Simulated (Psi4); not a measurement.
# SiNH5O3 (SMILES NO.O[Si]O), run twice

Wanted: the interaction energy of SiNH5O3, B97-3c/def2-mTZVP (density fitting, counterpoise nocp, fragments set).

The calculation is run with Psi4 1.11.

5 further runs of the same task are left out: 1 that didn't finish, 4 set aside as unsound or not needed.

## Step 1: Starting point

SiNH5O3 has 10 atoms, charge 0, and is taken as a singlet. As SMILES, `NO.O[Si]O`. The shape is that of a GFN2-xTB optimisation. This is one conformer, not always the lowest.

Bond lengths: N1–O2 1.432 Å, O6–Si7 1.626 Å, Si7–O8 1.653 Å, N1–H3 1.019 Å, N1–H4 1.021 Å, O2–H5 0.978 Å, O6–H9 0.961 Å, O8–H10 0.950 Å. Angles: O6–Si7–O8 98.6°, N1–O2–H5 104.1°, O2–N1–H3 104.9°, O2–N1–H4 105.9°, Si7–O6–H9 122.2°, Si7–O8–H10 122.8°, H3–N1–H4 107.3°.

## Step 2: The input as first written

Contents of job.in:

```
memory 1.6 GB

molecule mol {
  0 1
  N      0.328890    -1.424460     1.249720
  O      1.135990    -0.316110     1.663310
  H      0.953680    -2.228920     1.277470
  H     -0.366090    -1.554320     1.985990
  H      0.911000     0.392050     1.027680
  --
  0 1
  O      0.338020     1.386900    -0.384480
  Si    -1.197250     0.911620    -0.632990
  O     -1.158310     0.802120    -2.282130
  H      0.959390     1.511100    -1.107160
  H     -1.905330     0.520030    -2.797410
  symmetry c1
  no_reorient
  no_com
}

set reference rks

energy('pbe1pbe', bsse_type='nocp')
print_variables()
```

The run is started by

```console
$ psi4 -n 1 job.in job.out
```

job.out:

```text
Psi4 1.11 release

  //>>>>>>>>>>>>>>>>>>>>>>>>>>>>>>>>>>>//
  //   ManyBody Setup: N-Body Levels 2 //
  //<<<<<<<<<<<<<<<<<<<<<<<<<<<<<<<<<<<//

    Model chemistry "(auto)" (§A):          3
        Number of 1-body computations:      2 (nocp: 2, cp: 0, vmfc_compute: 0)
        Number of 2-body computations:      1 (nocp: 1, cp: 0, vmfc_compute: 0)

psi4.driver.p4util.exceptions.MissingMethodError: Method=pbe1pbe is not available for any derivative level.

Printing out the relevant lines from the Psithon --> Python processed input file:
      no_reorient
      no_com
    ""","mol")
    core.IO.set_default_namespace("mol")
    core.set_global_option("REFERENCE", "rks")
--> energy('pbe1pbe', bsse_type='nocp')
    print_variables()

!------------------------------------------------------------!
!                                                            !
!  Method=pbe1pbe is not available for any derivative level. !
!                                                            !
!------------------------------------------------------------!

    Psi4 run time: 0:00:01.33
```

Wall time 4.8 s (1 thread of Intel Xeon at 2.50GHz (Skylake/Cascade Lake), shared host); peak memory 0.14 GiB.

## Step 3: Diagnosis

The program refused the input.

The telling line is `Method=pbe1pbe is not available for any derivative level.`. The fault: the keyword for the method is given a word that it doesn't take. To mend it: method B97-3C in place of PBE1PBE.

## Step 4: Second attempt

Changes to job.in since step 2:

```diff
@@ -2,3 +2,3 @@
 
-molecule mol {
+molecule m {
   0 1
@@ -21,5 +21,6 @@
 
-set reference rks
+set {
+  reference rks
+}
 
-energy('pbe1pbe', bsse_type='nocp')
-print_variables()
+e, wfn = energy('b97-3c', bsse_type='nocp', return_wfn=True)
```

The run is started by

```console
$ psi4 -n 1 job.in job.out
```

job.out:

```text
[...]
  Running in c1 symmetry.
[...]
  Nuclear repulsion =   39.254018878810733
[...]
  Multiplicity = 1
[...]
  Nalpha       = 9
  Nbeta        = 9
[...]
    Number of basis functions: 52
[...]
   @DF-RKS iter   1:  -131.42745172124751   -1.66423e-01   1.46956e-02 DIIS/ADIIS
[...]
   @DF-RKS iter  11:  -572.75246687333265   -1.97807e-08   3.12639e-07 DIIS
[...]
    Orbital Energies [Eh]
    ---------------------
    Doubly Occupied:
       1A    -65.424832     2A    -18.767251     3A    -18.758356
       4A    -18.744781     5A    -14.018355     6A     -5.114760
       7A     -3.532280     8A     -3.529129     9A     -3.524480
      10A     -0.959413    11A     -0.950876    12A     -0.926985
      13A     -0.724633    14A     -0.535914    15A     -0.494799
      16A     -0.451767    17A     -0.438957    18A     -0.375463
      19A     -0.350358    20A     -0.335048    21A     -0.330232
      22A     -0.295563    23A     -0.230748    24A     -0.217971
      25A     -0.197118
[...]
  @DF-RKS Final Energy:  -572.75246687333265
   => Energetics <=
    Nuclear Repulsion Energy =            229.3011547404525459
    One-Electron Energy =               -1246.8033306985516901
    Two-Electron Energy =                 499.9903465243941127
    DFT Exchange-Correlation Energy =     -55.2039783961224373
    Empirical Dispersion Energy =          -0.0366590435052264
    VV10 Nonlocal Energy =                  0.0000000000000000
    Total Energy =                       -572.7524668733326507
[...]
 Multipole Moments:
 ------------------------------------------------------------------------------------
     Multipole            Electronic (a.u.)      Nuclear  (a.u.)        Total (a.u.)
 ------------------------------------------------------------------------------------
 L = 1.  Multiply by 2.5417464519 to convert [e a0] to [Debye]
 Dipole X            :         21.1401372          -21.5070108           -0.3668736
 Dipole Y            :        -31.3238997           31.0192496           -0.3046501
 Dipole Z            :         13.8832848          -14.6522750           -0.7689902
 Magnitude           :                                                    0.9048502
[...]
```

Wall time 42 s (1 thread of Intel Xeon at 2.50GHz (Skylake/Cascade Lake), shared host); peak memory 0.91 GiB.

## Step 5: Results

Level: B97-3c/def2-mTZVP (density fitting, counterpoise nocp, fragments set).

| quantity | value |
| --- | --- |
| interaction energy | -25.97 kJ/mol |
